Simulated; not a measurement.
# Sn3GeO4: further runs on a relaxed guess, part 2 of 4

The task, for Sn3GeO4: see whether it has a gap, which orbitals make up the states near it and how charge is shared, tighten the relaxation, test it by its phonons and get its elastic tensor.

DFT PBE, scalar-relativistic, plane waves, PAW. Earlier steps stand in the parts before.

## 3. A stricter relaxation, on the response runs' mesh and smearing

input.yaml reads:

```yaml
crystal:
  lattice:
    - [3.9409969, -3.7255129, 0.0]
    - [3.9409969, 3.7255129, 0.0]
    - [-0.0885749, 0.0, 5.1262995]
  atoms:
    - { symbol: Sn, position: [0.998337, 0.496364, 0.773599] }
    - { symbol: Sn, position: [0.496364, 0.998337, 0.773599] }
    - { symbol: Sn, position: [0.49722, 0.49722, 0.240519] }
    - { symbol: Ge, position: [0.966529, 0.966529, 0.213044] }
    - { symbol: O, position: [0.299157, 0.299157, 0.960535] }
    - { symbol: O, position: [0.736863, 0.736863, 0.03902] }
    - { symbol: O, position: [0.21719, 0.791412, 0.001499] }
    - { symbol: O, position: [0.791412, 0.21719, 0.001499] }
basis:
  ecutwfc: 420
kpoints:
  mp_grid: { grid: [8, 8, 8] }
hamiltonian:
  xc: pbe
scf:
  occupations: { method: fixed }
output:
  forces: true
  stress: true
  eigenvalues: true
relax:
  adjacent_minimum: "off"
  f_tol: 0.001
  max_steps: 60
  cell: { stress_tol: 0.01 }
```

Started as:

```bash
$ dft run input.yaml --threads 4 --pin off --max-ram 8192MiB --backend cpu --events-out ev --progress --plain --runs-dir out
```

Output:

```text
Warning: RAYON_NUM_THREADS=4 ignored (pool sized by the plan → 4); use --threads N
[... 10 set-up lines as earlier in the session ...]
Crystal: 8 atoms, lattice volume = 150.531 Å³
Basis set: ecut = 420 eV, 2945 PW (Γ), exchange–correlation on 80×80×72 points (8 copies of the dense FFT grid, shifted against one another)
Bands: 48, of which v1, the nominal top of the filled ones, is band 40 counted from 1 (39 counted from 0)
[... 2 set-up lines as earlier in the session ...]
k-points: 150 of 512 (time reversal used)
[... 10 set-up lines as earlier in the session ...]
SCF iter   1: F=—  HF=-24637.183071 eV  |F-HF|=—  |Δ(HF+E_count)|=         —  Δρ=1.97e-3  dr2=3.43e-3  ethr=1.77e-3  ⟨swp⟩=5.0  Hψ=26156  notcnv=0  defer=820
preconditioner: auto → Resta (q_TF=auto, 2.455 Å⁻¹)  ε∞=3.2  [insulator: Δε(μ)=0.561 eV  Ē_g=18.342 eV  n_scr=32 (ndim 8)  ℏωp=27.1 eV  f_vac=0.048  ε∞_Penn≈3.2]
SCF iter   2: F=—  HF=-24637.183913 eV  |F-HF|=—  |Δ(HF+E_count)|=   8.42e-4  Δρ=1.08e-3  dr2=1.15e-3  ethr=4.28e-6  ⟨swp⟩=2.2  Hψ=14731  notcnv=0  defer=899
SCF iter   3: F=—  HF=-24637.184565 eV  |F-HF|=—  |Δ(HF+E_count)|=   6.52e-4  Δρ=5.62e-4  dr2=4.08e-4  ethr=1.44e-6  ⟨swp⟩=2.0  Hψ=13046  notcnv=0  defer=900
SCF iter   4: F=—  HF=-24637.184771 eV  |F-HF|=—  |Δ(HF+E_count)|=   2.06e-4  Δρ=1.13e-4  dr2=1.41e-5  ethr=5.11e-7  ⟨swp⟩=2.0  Hψ=9446  notcnv=0  defer=900
SCF iter   5: F=—  HF=-24637.184776 eV  |F-HF|=—  |Δ(HF+E_count)|=   4.86e-6  Δρ=7.55e-5  dr2=8.42e-6  ethr=1.77e-8  ⟨swp⟩=2.0  Hψ=12746  notcnv=0  defer=466
SCF iter   6: F=—  HF=-24637.184774 eV  |F-HF|=—  |Δ(HF+E_count)|=   1.38e-6  Δρ=2.38e-5  dr2=7.43e-7  ethr=1.05e-8  ⟨swp⟩=2.0  Hψ=12746  notcnv=0  defer=465
SCF iter   7: F=—  HF=-24637.184775 eV  |F-HF|=—  |Δ(HF+E_count)|=   7.55e-7  Δρ=1.97e-5  dr2=5.19e-7  ethr=9.28e-10  ⟨swp⟩=2.0  Hψ=9746  notcnv=0  defer=466
SCF iter   8: F=-24637.184775 eV  HF=-24637.184775 eV  |F-HF|=4.83e-9  |Δ(HF+E_count)|=   5.93e-8  Δρ=4.46e-6  dr2=2.55e-8  ethr=1.25e-10  ⟨swp⟩=10.9  Hψ=38574  notcnv=0
SCF 1 converged in 8 iterations: F = -24637.184775 eV  dr2 = 2.55e-8
relax step   1: F+E_penalty+E_count = -24637.18477511 eV  Δ(F+E_penalty+E_count) = +0.000e0 eV  max|allowed force component| = 8.124e-3 eV/Å  Δτ_max = 0.0000 Å  P = +0.018 GPa  Ω = 150.531 Å³  (8 SCF iters, dr2 threshold 1.00e-7 eV, accepted)
Crystal: 8 atoms, lattice volume = 150.785 Å³
Basis set: ecut = 420 eV, 2961 PW (Γ), exchange–correlation on 80×80×72 points (8 copies of the dense FFT grid, shifted against one another)
Initial density: handed on by an earlier stage of this run
Initial wavefunctions: those handed on with the density
iter 1 solved again at ethr=8.39e-8 eV; its pass at ethr=3.10e-3 eV (dr2=6.71e-5 eV) is discarded
SCF iter   1: F=—  HF=-24637.184256 eV  |F-HF|=—  |Δ(HF+E_count)|=         —  Δρ=2.29e-4  dr2=6.77e-5  ethr=8.39e-8  ⟨swp⟩=2.7  Hψ=27049  notcnv=0  defer=899
preconditioner: auto → Resta (q_TF=auto, 2.455 Å⁻¹)  ε∞=3.2  [insulator: Δε(μ)=0.577 eV  Ē_g=18.350 eV  n_scr=32 (ndim 8)  ℏωp=27.0 eV  f_vac=0.046  ε∞_Penn≈3.2]
SCF iter   2: F=—  HF=-24637.184242 eV  |F-HF|=—  |Δ(HF+E_count)|=   1.44e-5  Δρ=1.05e-4  dr2=1.10e-5  ethr=8.39e-8  ⟨swp⟩=2.5  Hψ=10574  notcnv=0  defer=457
SCF iter   3: F=—  HF=-24637.184242 eV  |F-HF|=—  |Δ(HF+E_count)|=   2.94e-8  Δρ=5.57e-5  dr2=3.92e-6  ethr=1.37e-8  ⟨swp⟩=2.1  Hψ=9865  notcnv=0  defer=452
SCF iter   4: F=—  HF=-24637.184237 eV  |F-HF|=—  |Δ(HF+E_count)|=   4.61e-6  Δρ=1.43e-5  dr2=3.18e-7  ethr=4.90e-9  ⟨swp⟩=2.0  Hψ=9308  notcnv=0  defer=452
SCF iter   5: F=—  HF=-24637.184237 eV  |F-HF|=—  |Δ(HF+E_count)|=   9.07e-8  Δρ=5.86e-6  dr2=4.84e-8  ethr=3.97e-10  ⟨swp⟩=2.0  Hψ=9148  notcnv=0  defer=452
SCF iter   6: F=—  HF=-24637.184237 eV  |F-HF|=—  |Δ(HF+E_count)|=   6.77e-9  Δρ=3.38e-6  dr2=1.51e-8  ethr=6.05e-11  ⟨swp⟩=2.0  Hψ=12747  notcnv=0  defer=452
SCF iter   7: F=-24637.184237 eV  HF=-24637.184237 eV  |F-HF|=6.08e-10  |Δ(HF+E_count)|=  7.13e-10  Δρ=7.94e-7  dr2=7.84e-10  ethr=5.16e-12  ⟨swp⟩=9.3  Hψ=37440  notcnv=0
SCF 2 converged in 7 iterations: F = -24637.184237 eV  dr2 = 7.84e-10
relax step   2: F+E_penalty+E_count = -24637.18423741 eV  Δ(F+E_penalty+E_count) = +5.377e-4 eV  max|allowed force component| = 7.220e-3 eV/Å  Δτ_max = 0.0027 Å  P = +0.001 GPa  Ω = 150.785 Å³  energy of the carried Pulay correction = -6.091e-4 eV  (7 SCF iters, dr2 threshold 4.12e-9 eV, accepted)
Crystal: 8 atoms, lattice volume = 151.072 Å³
Basis set: ecut = 420 eV, 2965 PW (Γ), exchange–correlation on 80×80×72 points (8 copies of the dense FFT grid, shifted against one another)
iter 1 solved again at ethr=3.55e-7 eV; its pass at ethr=3.10e-3 eV (dr2=2.84e-4 eV) is discarded
SCF iter   1: F=—  HF=-24637.183672 eV  |F-HF|=—  |Δ(HF+E_count)|=         —  Δρ=6.03e-4  dr2=3.01e-4  ethr=3.55e-7  ⟨swp⟩=2.7  Hψ=27171  notcnv=0  defer=899
preconditioner: auto → Resta (q_TF=auto, 2.454 Å⁻¹)  ε∞=3.2  [insulator: Δε(μ)=0.589 eV  Ē_g=18.343 eV  n_scr=32 (ndim 8)  ℏωp=27.0 eV  f_vac=0.047  ε∞_Penn≈3.2]
SCF iter   2: F=—  HF=-24637.183628 eV  |F-HF|=—  |Δ(HF+E_count)|=   4.40e-5  Δρ=2.92e-4  dr2=6.35e-5  ethr=3.55e-7  ⟨swp⟩=3.0  Hψ=12099  notcnv=0  defer=819
SCF iter   3: F=—  HF=-24637.183633 eV  |F-HF|=—  |Δ(HF+E_count)|=   5.02e-6  Δρ=1.08e-4  dr2=1.60e-5  ethr=7.94e-8  ⟨swp⟩=2.0  Hψ=9498  notcnv=0  defer=452
SCF iter   4: F=—  HF=-24637.183631 eV  |F-HF|=—  |Δ(HF+E_count)|=   2.37e-6  Δρ=3.76e-5  dr2=2.08e-6  ethr=2.01e-8  ⟨swp⟩=2.0  Hψ=9708  notcnv=0  defer=447
SCF iter   5: F=—  HF=-24637.183632 eV  |F-HF|=—  |Δ(HF+E_count)|=   1.30e-6  Δρ=1.11e-5  dr2=1.67e-7  ethr=2.60e-9  ⟨swp⟩=2.0  Hψ=9510  notcnv=0  defer=447
SCF iter   6: F=—  HF=-24637.183632 eV  |F-HF|=—  |Δ(HF+E_count)|=   9.21e-8  Δρ=8.16e-6  dr2=8.77e-8  ethr=2.09e-10  ⟨swp⟩=2.0  Hψ=9714  notcnv=0  defer=447
SCF iter   7: F=—  HF=-24637.183632 eV  |F-HF|=—  |Δ(HF+E_count)|=   1.12e-9  Δρ=1.61e-6  dr2=3.31e-9  ethr=1.10e-10  ⟨swp⟩=2.0  Hψ=9060  notcnv=0  defer=447
SCF iter   8: F=-24637.183632 eV  HF=-24637.183632 eV  |F-HF|=2.29e-10  |Δ(HF+E_count)|=   5.41e-9  Δρ=6.69e-7  dr2=6.34e-10  ethr=4.07e-12  ⟨swp⟩=11.3  Hψ=36710  notcnv=0
SCF 3 converged in 8 iterations: F = -24637.183632 eV  dr2 = 6.34e-10
relax step   3: F+E_penalty+E_count = -24637.18363215 eV  Δ(F+E_penalty+E_count) = +6.053e-4 eV  max|allowed force component| = 2.063e-2 eV/Å  Δτ_max = 0.0100 Å  P = -0.075 GPa  Ω = 151.072 Å³  energy of the carried Pulay correction = -1.294e-3 eV  (8 SCF iters, dr2 threshold 3.26e-9 eV, accepted)
[... from here on, the SCF cycles and remarks between the steps are left out ...]
relax step   4: F+E_penalty+E_count = -24637.18373567 eV  Δ(F+E_penalty+E_count) = -1.035e-4 eV  max|allowed force component| = 1.454e-2 eV/Å  Δτ_max = 0.0042 Å  P = -0.036 GPa  Ω = 151.060 Å³  energy of the carried Pulay correction = -1.266e-3 eV  (6 SCF iters, dr2 threshold 2.66e-8 eV, accepted)
relax step   5: F+E_penalty+E_count = -24637.18400003 eV  Δ(F+E_penalty+E_count) = -2.644e-4 eV  max|allowed force component| = 9.214e-3 eV/Å  Δτ_max = 0.0084 Å  P = +0.017 GPa  Ω = 150.980 Å³  energy of the carried Pulay correction = -1.076e-3 eV  (7 SCF iters, dr2 threshold 1.32e-8 eV, accepted)
relax step   6: F+E_penalty+E_count = -24637.18390385 eV  Δ(F+E_penalty+E_count) = +9.618e-5 eV  max|allowed force component| = 1.169e-2 eV/Å  Δτ_max = 0.0145 Å  P = -0.036 GPa  Ω = 151.060 Å³  energy of the carried Pulay correction = -1.266e-3 eV  (7 SCF iters, dr2 threshold 7.09e-9 eV, accepted)
relax step   7: F+E_penalty+E_count = -24637.18391180 eV  Δ(F+E_penalty+E_count) = -7.953e-6 eV  max|allowed force component| = 4.592e-3 eV/Å  Δτ_max = 0.0101 Å  P = -0.005 GPa  Ω = 151.078 Å³  energy of the carried Pulay correction = -1.310e-3 eV  (7 SCF iters, dr2 threshold 8.55e-9 eV, accepted)
relax step   8: F+E_penalty+E_count = -24637.18385843 eV  Δ(F+E_penalty+E_count) = +5.338e-5 eV  max|allowed force component| = 1.701e-3 eV/Å  Δτ_max = 0.0024 Å  P = +0.001 GPa  Ω = 151.106 Å³  energy of the carried Pulay correction = -1.376e-3 eV  (7 SCF iters, dr2 threshold 1.32e-9 eV, accepted)
relax step   9: F+E_penalty+E_count = -24637.18381040 eV  Δ(F+E_penalty+E_count) = +4.802e-5 eV  max|allowed force component| = 1.047e-3 eV/Å  Δτ_max = 0.0026 Å  P = +0.002 GPa  Ω = 151.127 Å³  energy of the carried Pulay correction = -1.426e-3 eV  (7 SCF iters, dr2 threshold 1.81e-10 eV, accepted)
relax step  10: F+E_penalty+E_count = -24637.18380084 eV  Δ(F+E_penalty+E_count) = +9.559e-6 eV  max|allowed force component| = 3.702e-4 eV/Å  Δτ_max = 0.0006 Å  P = +0.000 GPa  Ω = 151.131 Å³  energy of the carried Pulay correction = -1.436e-3 eV  (7 SCF iters, dr2 threshold 6.85e-11 eV, accepted)
relax step  11: F+E_penalty+E_count = -24637.18530065 eV  Δ(F+E_penalty+E_count) = -1.500e-3 eV  max|allowed force component| = 3.626e-4 eV/Å  Δτ_max = 0.0000 Å  P = +0.015 GPa  Ω = 151.131 Å³  stress off target by 3.81e-2 GPa  SCF on the basis re-selected at this cell (its energy is not comparable with the rows above)  (8 SCF iters)
relax step  12: F+E_penalty+E_count = -24637.18491220 eV  Δ(F+E_penalty+E_count) = +3.885e-4 eV  max|allowed force component| = 4.927e-3 eV/Å  Δτ_max = 0.0063 Å  P = +0.002 GPa  Ω = 151.313 Å³  energy of the carried Pulay correction = -4.287e-4 eV  (7 SCF iters, dr2 threshold 3.62e-9 eV, accepted)
relax step  13: F+E_penalty+E_count = -24637.18464441 eV  Δ(F+E_penalty+E_count) = +2.678e-4 eV  max|allowed force component| = 3.467e-3 eV/Å  Δτ_max = 0.0056 Å  P = +0.010 GPa  Ω = 151.430 Å³  energy of the carried Pulay correction = -7.040e-4 eV  (7 SCF iters, dr2 threshold 1.52e-9 eV, accepted)
relax step  14: F+E_penalty+E_count = -24637.18459002 eV  Δ(F+E_penalty+E_count) = +5.439e-5 eV  max|allowed force component| = 3.696e-3 eV/Å  Δτ_max = 0.0020 Å  P = -0.009 GPa  Ω = 151.453 Å³  energy of the carried Pulay correction = -7.585e-4 eV  (7 SCF iters, dr2 threshold 7.51e-10 eV, accepted)
relax step  15: F+E_penalty+E_count = -24637.18464154 eV  Δ(F+E_penalty+E_count) = -5.151e-5 eV  max|allowed force component| = 3.349e-4 eV/Å  Δτ_max = 0.0008 Å  P = +0.001 GPa  Ω = 151.433 Å³  energy of the carried Pulay correction = -7.084e-4 eV  (6 SCF iters, dr2 threshold 8.54e-10 eV, accepted)
relax step  16: F+E_penalty+E_count = -24637.18538376 eV  Δ(F+E_penalty+E_count) = -7.422e-4 eV  max|allowed force component| = 3.488e-4 eV/Å  Δτ_max = 0.0000 Å  P = +0.005 GPa  Ω = 151.433 Å³  stress off target by 1.31e-2 GPa  SCF on the basis re-selected at this cell (its energy is not comparable with the rows above)  (7 SCF iters)
relax step  17: F+E_penalty+E_count = -24637.18514362 eV  Δ(F+E_penalty+E_count) = +2.401e-4 eV  max|allowed force component| = 7.858e-4 eV/Å  Δτ_max = 0.0030 Å  P = -0.001 GPa  Ω = 151.539 Å³  energy of the carried Pulay correction = -2.480e-4 eV  (7 SCF iters, dr2 threshold 4.26e-10 eV, accepted)
relax step  18: F+E_penalty+E_count = -24637.18508192 eV  Δ(F+E_penalty+E_count) = +6.170e-5 eV  max|allowed force component| = 4.510e-4 eV/Å  Δτ_max = 0.0016 Å  P = -0.002 GPa  Ω = 151.565 Å³  energy of the carried Pulay correction = -3.106e-4 eV  (9 SCF iters, accepted)
iter 1 solved again at ethr=1.03e-7 eV; its pass at ethr=3.10e-3 eV (dr2=8.23e-5 eV) is discarded
SCF iter   1: F=—  HF=-24637.185224 eV  |F-HF|=—  |Δ(HF+E_count)|=         —  Δρ=7.05e-5  dr2=1.66e-7  ethr=1.03e-7  ⟨swp⟩=3.2  Hψ=43133  notcnv=0  defer=900
preconditioner: auto → Resta (q_TF=auto, 2.453 Å⁻¹)  ε∞=3.2  [insulator: Δε(μ)=0.633 eV  Ē_g=18.337 eV  n_scr=32 (ndim 8)  ℏωp=27.0 eV  f_vac=0.047  ε∞_Penn≈3.2]
SCF iter   2: F=—  HF=-24637.185338 eV  |F-HF|=—  |Δ(HF+E_count)|=   1.14e-4  Δρ=3.56e-5  dr2=4.28e-8  ethr=2.07e-10  ⟨swp⟩=3.0  Hψ=13584  notcnv=0  defer=815
SCF iter   3: F=—  HF=-24637.185383 eV  |F-HF|=—  |Δ(HF+E_count)|=   4.47e-5  Δρ=3.10e-6  dr2=1.16e-8  ethr=5.35e-11  ⟨swp⟩=2.0  Hψ=9324  notcnv=0  defer=815
SCF iter   4: F=—  HF=-24637.185383 eV  |F-HF|=—  |Δ(HF+E_count)|=   4.07e-8  Δρ=5.56e-7  dr2=2.01e-10  ethr=1.45e-11  ⟨swp⟩=2.0  Hψ=9608  notcnv=0  defer=815
SCF iter   5: F=—  HF=-24637.185383 eV  |F-HF|=—  |Δ(HF+E_count)|=   5.68e-9  Δρ=1.94e-7  dr2=3.77e-11  ethr=1.00e-12  ⟨swp⟩=2.1  Hψ=8237  notcnv=0  defer=815
SCF iter   6: F=—  HF=-24637.185383 eV  |F-HF|=—  |Δ(HF+E_count)|=  8.73e-11  Δρ=8.96e-8  dr2=1.03e-11  ethr=1.00e-12  ⟨swp⟩=1.0  Hψ=6762  notcnv=0  defer=815
SCF iter   7: F=-24637.185383 eV  HF=-24637.185383 eV  |F-HF|=1.09e-11  |Δ(HF+E_count)|=  1.09e-11  Δρ=2.75e-8  dr2=1.31e-12  ethr=1.00e-12  ⟨swp⟩=12.8  Hψ=42501  notcnv=0
SCF 19 converged in 7 iterations: F = -24637.185383 eV  dr2 = 1.31e-12
relax step  19: F+E_penalty+E_count = -24637.18538302 eV  Δ(F+E_penalty+E_count) = -3.011e-4 eV  max|allowed force component| = 4.911e-4 eV/Å  Δτ_max = 0.0000 Å  P = -0.001 GPa  Ω = 151.565 Å³  stress off target by 5.82e-3 GPa  SCF on the basis re-selected at this cell (its energy is not comparable with the rows above)  (7 SCF iters)
basis re-selected at this cell: Δ(F+E_penalty+E_count) = -3.011e-4 eV, ΔP = +0.001 GPa vs the last step (what re-selecting the basis moved, of the pressure what is left beyond the Pulay correction that the steps carried, after the strain that the cell walked since its last selection, with what the two solves' SCF thresholds leave and, on support functions, any second-order correction that the steps lacked; it is no measure of the basis error at this ecutwfc). This SCF's stress stands 5.82e-3 GPa from its target on what of the cell is left free (relax.cell.stress_tol is 1.00e-2 GPa) and its largest allowed force component is 4.91e-4 eV/Å (relax.f_tol is 1.00e-3 eV/Å): within both
SCF converged after 7 iterations
Free energy (F): -24637.185383 eV
Harris-Foulkes:  -24637.185383 eV  (|F-HF|=1.09e-11)
Internal energy: -24637.185383 eV  (E = F + TS)
E sigma→0 (E₀):  -24637.185383 eV
Fermi energy:    8.041843 eV
--- Per-component energies (eV) ---
  E_band       = -546.255737
  E_kinetic    = 1366.524943
  E_local      = -7600.897398  (includes V_loc(G=0)·N_el)
  E_nonlocal   = 512.355977
  E_hartree    = 3707.951594
  E_xc         = -1517.011630
  E_vxc        = -726.846122  (∫ρ·V_xc dr)
  E_paw        = -15056.696728  (= ΣΔE_a)
  E_vpaw       = -1513.306387  (= ΣTr[D̂ρ^β])
  E_aug_tail   = 0.010053  (compensation charges beyond the density's cutoff)
  E_ewald      = -6049.422194
  E_smearing   = -0.000000  (= −TS)
  E_closure    = 0.000000  (closes the sum)
  Σ components = -24637.185383   (vs F -24637.185383, Δ=0.00e0)
--- Forces (eV/Å), atoms counted from 1 ---
  atom   1  Sn     0.00001016    -0.00027158     0.00011304
  atom   2  Sn     0.00001016     0.00027158     0.00011304
  atom   3  Sn    -0.00026849     0.00000000    -0.00049112
  atom   4  Ge    -0.00020774     0.00000000     0.00027754
  atom   5  O      0.00006383     0.00000000    -0.00006095
  atom   6  O      0.00004525     0.00000000     0.00021092
  atom   7  O      0.00017330     0.00025546    -0.00008124
  atom   8  O      0.00017330    -0.00025546    -0.00008124
  max |Σ_I F_I| component: 2.35e-7 eV/Å
--- Stress (GPa, compression-positive) ---
       -0.004733       0.000000      -0.002908
        0.000000      -0.000255      -0.000000
       -0.002908      -0.000000       0.001987
  P = ⅓ Tr σ = -0.0010 GPa (-0.010 kbar)
--- Band table (eV; the first three rows and the last of 150) ---
  k-point 0: bands = ["-16.6880", "-16.6592", "-16.5879", "-16.5706", "-16.5075", "-13.8908", "-13.7339", "-13.5807", "-13.5161", "-13.5102", "-13.4490", "-13.4386", "-13.4086", "-13.4058", "-13.4006", "-13.3739", "-13.3607", "-13.3589", "-13.3482", "-13.3227", "-11.9064", "-10.3330", "-10.2888", "-9.6604", "-1.1015", "-0.5641", "0.2170", "1.8025", "2.0593", "2.1758", "3.0383", "3.2902", "4.3421", "4.9004", "5.0245", "5.3214", "5.5875", "6.0692", "6.2841", "8.0418", "8.6748", "8.8845", "10.0744", "12.0825", "12.2807", "12.4463", "12.7970", "12.8623"]
  k-point 1: bands = ["-16.6879", "-16.6592", "-16.5879", "-16.5706", "-16.5074", "-13.8891", "-13.7328", "-13.5786", "-13.5157", "-13.5110", "-13.4481", "-13.4391", "-13.4097", "-13.4059", "-13.4009", "-13.3757", "-13.3609", "-13.3597", "-13.3503", "-13.3230", "-11.9039", "-10.3304", "-10.2870", "-9.6603", "-1.1026", "-0.5537", "0.0099", "2.0621", "2.0626", "2.2614", "3.0037", "3.2566", "4.3256", "4.8878", "5.0145", "5.2969", "5.5872", "6.0704", "6.2080", "7.8208", "8.8357", "8.9936", "10.1710", "11.8285", "12.2109", "12.5084", "12.7602", "12.8662"]
  k-point 2: bands = ["-16.6879", "-16.6592", "-16.5879", "-16.5706", "-16.5074", "-13.8848", "-13.7302", "-13.5731", "-13.5146", "-13.5130", "-13.4460", "-13.4406", "-13.4128", "-13.4063", "-13.4016", "-13.3804", "-13.3617", "-13.3615", "-13.3549", "-13.3237", "-11.8979", "-10.3242", "-10.2826", "-9.6602", "-1.1113", "-0.5283", "-0.3231", "2.0680", "2.1404", "2.9011", "2.9407", "3.1803", "4.2870", "4.8543", "4.9893", "5.2389", "5.5863", "6.0362", "6.0665", "7.2153", "9.2733", "9.4071", "10.3761", "11.4480", "11.8783", "12.4011", "12.8839", "12.9658"]
  k-point 149: bands = ["-16.6889", "-16.6591", "-16.5880", "-16.5707", "-16.5072", "-13.8619", "-13.7517", "-13.5468", "-13.5295", "-13.5218", "-13.4674", "-13.4656", "-13.4553", "-13.4165", "-13.4047", "-13.3869", "-13.3818", "-13.3494", "-13.3384", "-13.3277", "-11.0089", "-10.5944", "-10.4646", "-10.2618", "-0.2205", "0.4223", "0.4270", "0.6805", "2.5569", "2.7643", "2.9639", "3.2297", "3.4951", "3.5986", "4.0771", "4.2895", "6.0200", "6.3938", "6.4354", "6.4832", "9.9292", "10.1871", "10.3488", "10.5137", "12.9315", "13.1411", "13.3569", "13.9013"]
--- Relaxed structure (16 steps of the walk, 16 accepted, 3 SCFs on fresh bases) ---
  F+E_penalty+E_count = -24637.18538302 eV   max|allowed force component| = 4.911e-4 eV/Å   (the final SCF, on the basis selected at the relaxed cell)
  cell:  # Å, volume = 151.5655 Å³
    - [3.9204083462828274, -3.7390977668191776, -0.011243536808588911]
    - [3.9204083462828274, 3.7390977668191776, -0.011243536808588922]
    - [-0.10273733388404029, -6.935438000115235e-18, 5.170075618034473]
  atoms:
    - { symbol: Sn, position: [0.995567245680562, 0.4966019758013034, 0.775165970536742] }
    - { symbol: Sn, position: [0.4966019758013034, 0.995567245680562, 0.775165970536742] }
    - { symbol: Sn, position: [0.4956439035769942, 0.4956439035769942, 0.2387142215897134] }
    - { symbol: Ge, position: [0.9663497156486229, 0.9663497156486229, 0.21441945855016362] }
    - { symbol: O, position: [0.3038284765281852, 0.3038284765281852, 0.9484395706328643] }
    - { symbol: O, position: [0.7358594166510258, 0.7358594166510258, 0.04339233769297427] }
    - { symbol: O, position: [0.2157116605799497, 0.7935096055333565, 0.004008235230400066] }
    - { symbol: O, position: [0.7935096055333565, 0.2157116605799497, 0.004008235230400067] }
```

It took 11 min on 4 threads of Arm Neoverse V1, shared host; peak memory 0.9 GiB.

Relaxation path:

| step | E - E(step 1) (eV/cell) | largest force component (eV/Å) | pressure (GPa) | volume (Å³) |
| --- | --- | --- | --- | --- |
| 1 | 0.0000 | 0.0081 | 0.02 | 150.53 |
| 2 | 0.0005 | 0.0072 | 0.00 | 150.79 |
| 3 | 0.0011 | 0.0206 | -0.08 | 151.07 |
| 4 | 0.0010 | 0.0145 | -0.04 | 151.06 |
| 5 | 0.0008 | 0.0092 | 0.02 | 150.98 |
| 6 | 0.0009 | 0.0117 | -0.04 | 151.06 |
| 7 | 0.0009 | 0.0046 | 0.00 | 151.08 |
| 8 | 0.0009 | 0.0017 | 0.00 | 151.11 |
| 9 | 0.0010 | 0.0010 | 0.00 | 151.13 |
| 10 | 0.0010 | 0.0004 | 0.00 | 151.13 |
| 11 | -0.0005 | 0.0004 | 0.02 | 151.13 |
| 12 | -0.0001 | 0.0049 | 0.00 | 151.31 |
| 13 | 0.0001 | 0.0035 | 0.01 | 151.43 |
| 14 | 0.0002 | 0.0037 | -0.01 | 151.45 |
| 15 | 0.0001 | 0.0003 | 0.00 | 151.43 |
| 16 | -0.0006 | 0.0003 | 0.00 | 151.43 |
| 17 | -0.0004 | 0.0008 | 0.00 | 151.54 |
| 18 | -0.0003 | 0.0005 | 0.00 | 151.57 |
| 19 | -0.0006 | 0.0005 | 0.00 | 151.57 |

Step 1 is the start. Steps 11, 16, 19 each repeat the geometry before them on a plane-wave basis chosen anew, so the energy can jump there without any move.

Lengths and angles in the start's conventional setting:

|  | before | after | change |
| --- | --- | --- | --- |
| a (Å) | 7.882 | 7.841 | -0.5 % |
| b (Å) | 7.451 | 7.478 | +0.4 % |
| c (Å) | 5.127 | 5.171 | +0.9 % |
| β (°) | 90.99 | 91.30 | +0.3 % |
| volume (Å³/atom) | 18.82 | 18.95 | +0.7 % |
| shortest distance (Å) | 1.947 | 1.944 | -0.2 % |
| space group (0.01 Å) | Cm | Cm | same |

Forces and stress were held to the start's 2 operations: a distortion of lower symmetry was not tested.

(Part 2 of 4 ends here.)
